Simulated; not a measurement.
# CmPd3 (AuCu3 type): which electronic and magnetic state is lowest

Aim: start CmPd3 (AuCu3 type) from several magnetic orders or shell fillings at one geometry and see which ends lowest.

Computed with an electronic-structure code (DFT LDA, scalar-relativistic, plane waves, PAW, unless a step's input says otherwise).

1 further run of the same task is left out (set aside as unsound or not needed).

## (1) The starting structure

It takes space group Pm-3m (No. 221, cubic). The conventional cell has a = 4.147 Å, b = 4.147 Å, c = 4.147 Å, α = 90.00°, β = 90.00°, γ = 90.00°. Cm (site symmetry m-3m) is surrounded by 12 Pd at 2.93 Å. Pd (site symmetry 4/mmm) is surrounded by 4 Cm at 2.93 Å and 8 Pd at 2.93 Å.

Coordinates:

```xyz
4
Lattice="4.1470 0.0000 0.0000 0.0000 4.1470 0.0000 0.0000 0.0000 4.1470" Properties=species:S:1:pos:R:3 pbc="T T T"
Cm    0.0000    0.0000    0.0000
Pd    0.0000    2.0735    2.0735
Pd    2.0735    2.0735    0.0000
Pd    2.0735    0.0000    2.0735
```

The cell is the measured one, not relaxed. At LDA, an earlier run found -10.25 GPa for this cell of 17.830 Å³/atom (8×8×8 mesh), metallic, moments in the atoms' spheres Cm 6.60; Pd 0.05 μB. The cell is stretched at this level.

## (2) No spin polarisation

File input.yaml:

```yaml
crystal:
  lattice:
    - [4.1469983617, 0.0, 0.0]
    - [0.0, 4.1469983617, 0.0]
    - [0.0, 0.0, 4.1469983617]
  atoms:
    - { symbol: Cm, position: [0.0, 0.0, 0.0] }
    - { symbol: Pd, position: [0.0, 0.5, 0.5] }
    - { symbol: Pd, position: [0.5, 0.5, 0.0] }
    - { symbol: Pd, position: [0.5, 0.0, 0.5] }
basis:
  ecutwfc: 420
  ecutrho_ratio: 4
kpoints:
  mp_grid: { grid: [8, 8, 8] }
hamiltonian:
  xc: lda
scf:
  occupations: { method: gaussian, width: 0.05 }
output:
  forces: true
  stress: true
  eigenvalues: true
```

On the command line:

```bash
$ dft run input.yaml --threads 4 --pin off --max-ram 9216MiB --backend cpu --events-out ev --progress --plain --runs-dir out
```

The log of the run, cut to the lines that bear on the results:

```text
Warning: RAYON_NUM_THREADS=4 ignored (pool sized by the plan → 4); use --threads N
[...]
Pseudopotentials: kind: paw
Pseudopotential: Cm, paw, valence charge 18, recommended cutoff 420 eV (normal), Cm.paw
Pseudopotential: Pd, paw, valence charge 18, recommended cutoff 420 eV (normal), Pd.paw
Functional definition: SPW92
[...]
Crystal: 4 atoms, lattice volume = 71.318 Å³
Basis set: ecut = 420 eV, 1365 PW (Γ)
Bands: 44, of which v1, the nominal top of the filled ones, is band 36 counted from 1 (35 counted from 0)
Symmetry: 48 space group operations
Space group: Pm-3m (ITA 221), of the structure as read, at distance tolerance 4.1e-5 Å
k-points: 35 of 512
[...]
SCF iter   1: F=—  HF=-36313.667808 eV  |F-HF|=—  |Δ(HF+E_count)|=         —  Δρ=1.56e-2  dr2=1.84e-1  ethr=1.77e-3  ⟨swp⟩=5.7  Hψ=5341  notcnv=0  defer=1
[...]
SCF iter   9: F=-36313.630130 eV  HF=-36313.630130 eV  |F-HF|=1.16e-8  |Δ(HF+E_count)|=   4.71e-8  Δρ=5.42e-6  dr2=1.72e-8  ethr=1.39e-10  ⟨swp⟩=7.1  Hψ=5397  notcnv=0
[...]
SCF converged after 9 iterations
Free energy (F): -36313.630130 eV
[...]
E sigma→0 (E₀):  -36313.595077 eV
Entropy (-TS):   -0.070106 eV (-17.526 meV/atom)
Fermi energy:    18.444942 eV
[...]
--- Forces (eV/Å), atoms counted from 1 ---
  atom   1  Cm    -0.00000000     0.00000000    -0.00000000
  atom   2  Pd     0.00000000     0.00000000     0.00000000
  atom   3  Pd     0.00000000    -0.00000000    -0.00000000
  atom   4  Pd     0.00000000    -0.00000000     0.00000000
[...]
--- Stress (GPa, compression-positive) ---
      -15.833440      -0.000000      -0.000000
        0.000000     -15.833440       0.000000
       -0.000000       0.000000     -15.833440
  P = ⅓ Tr σ = -15.8334 GPa (-158.334 kbar)
--- Band table (eV; the first three rows and the last of 35) ---
[...]
```

Wall time 1.4 s (4 threads of Intel Xeon Platinum 8175M at 2.50GHz (Skylake/Cascade Lake), shared host); peak memory 0.49 GiB.

This gives: volume 17.830 Å³/atom, pressure -15.83 GPa, no gap.

## (3) Small parallel starting moments

input.yaml, as its differences from that of step 2:

```diff
@@ -6,3 +6,3 @@
   atoms:
-    - { symbol: Cm, position: [0.0, 0.0, 0.0] }
+    - { symbol: Cm, position: [0.0, 0.0, 0.0], spin: 0.5 }
     - { symbol: Pd, position: [0.0, 0.5, 0.5] }
@@ -23 +23,4 @@
   eigenvalues: true
+  populations: true
+magnetization:
+  spin_polarized: true
```

On the command line:

```bash
$ dft run input.yaml --threads 4 --pin off --max-ram 9216MiB --backend cpu --events-out ev --progress --plain --runs-dir out
```

The log of the run, cut to the lines that bear on the results:

```text
Warning: where an SCF of this run starts from atoms to list the orders of its open shells, Cm (site 0, from 0) starts with 6.90 μB on its 5f shell, in the place of the 0.50 μB that the deck gives it: an open f shell starts with all that it can hold by Hund's first rule. To start from [...]
Warning: RAYON_NUM_THREADS=4 ignored (pool sized by the plan → 4); use --threads N
Cm: projections on atomic orbitals take those of the free atom [Xe 4f14 5d10] 5f7 6s2 6p6 6d1 7s2, of charge +0.00 (hamiltonian.pseudopotentials.projection_atoms); the dataset's partial waves leave at most 1.5e-4 of an orbital's norm unspanned inside its sphere
[...]
[... 4 set-up lines as earlier in the session ...]
[...]
Crystal: 4 atoms, lattice volume = 71.318 Å³
Basis set: ecut = 420 eV, 1365 PW (Γ)
[...]
Per-site moments (μB) at R_I (Å): [(6.602303537488107, 1.2096028985401237), (0.0510908130346558, 1.2096028985401237), (0.0510908130346556, 1.2096028985401237), (0.051090813034656506, 1.2096028985401237)]
Free energy (F): -36318.413420 eV
[...]
E sigma→0 (E₀):  -36318.412783 eV
Entropy (-TS):   -0.001274 eV (-0.318 meV/atom)
Fermi energy:    18.079941 eV
[...]
--- Forces (eV/Å), atoms counted from 1 ---
  atom   1  Cm    -0.00000000     0.00000000     0.00000000
  atom   2  Pd     0.00000000    -0.00000000    -0.00000000
  atom   3  Pd     0.00000000    -0.00000000     0.00000000
  atom   4  Pd     0.00000000    -0.00000000    -0.00000000
[...]
--- Stress (GPa, compression-positive) ---
      -10.253929       0.000000       0.000000
        0.000000     -10.253929       0.000000
       -0.000000       0.000000     -10.253929
  P = ⅓ Tr σ = -10.2539 GPa (-102.539 kbar)
--- Band table (eV; the first three rows and the last of 70) ---
[...]
--- Löwdin populations: 4 sites ---
  site symbol       q [e]    m [muB]
     0     Cm     19.3488     6.8643
     1     Pd     17.3121     0.0437
     2     Pd     17.3121     0.0437
     3     Pd     17.3121     0.0437
  spilling = 0.009930 (of n_electrons = 72.000000)
```

Caution: an open 5f shell can settle in several states, and this one may not be the lowest; without spin-orbit coupling the 5f moments are spin alone, and levels and order of states can change in kind.

Run time: 4.9 s. Hardware: 4 threads of Intel Xeon Platinum 8175M at 2.50GHz (Skylake/Cascade Lake), shared host; peak memory 0.63 GiB.

Result: volume 17.830 Å³/atom, pressure -10.25 GPa, no gap, moments in the atoms' spheres Cm 6.60; Pd 0.05 μB.

The typed moments are small, but the first cycle already holds 7.0 μB per cell: the program filled the open shells as in the free atom, so this is no test of a weak start.

## (4) The magnetic starts side by side

Energies have the smearing extrapolated to zero.

| start | from the base state (meV/atom) | gap (eV) | pressure (GPa) | moments in spheres (μB) |
| --- | --- | --- | --- | --- |
| ferromagnetic | 0.0 | metal | -10.25 | Cm 6.60; Pd 0.05 |
| no spin polarisation | 1204.4 | metal | -15.83 | none |
| small parallel starting moments | 0.0 | metal | -10.25 | Cm 6.60; Pd 0.05 |

## (5) Summary of results

| quantity | value |
| --- | --- |
| lowest magnetic start | ferromagnetic |
| next in this table | 1204.4 meV/atom higher |

In words: The lowest state comes from the start «ferromagnetic», matched within 0.3 meV/atom by «small parallel starting moments»; the next lies 1204.4 meV/atom higher and is the one without spin polarisation. No antiferromagnetic order was run. Only a few orders and starts were tried, so a lower state isn't excluded. Spin–orbit coupling is left out, though the cell holds Cm; in elements this heavy it can shift levels and gaps by tenths of an eV.
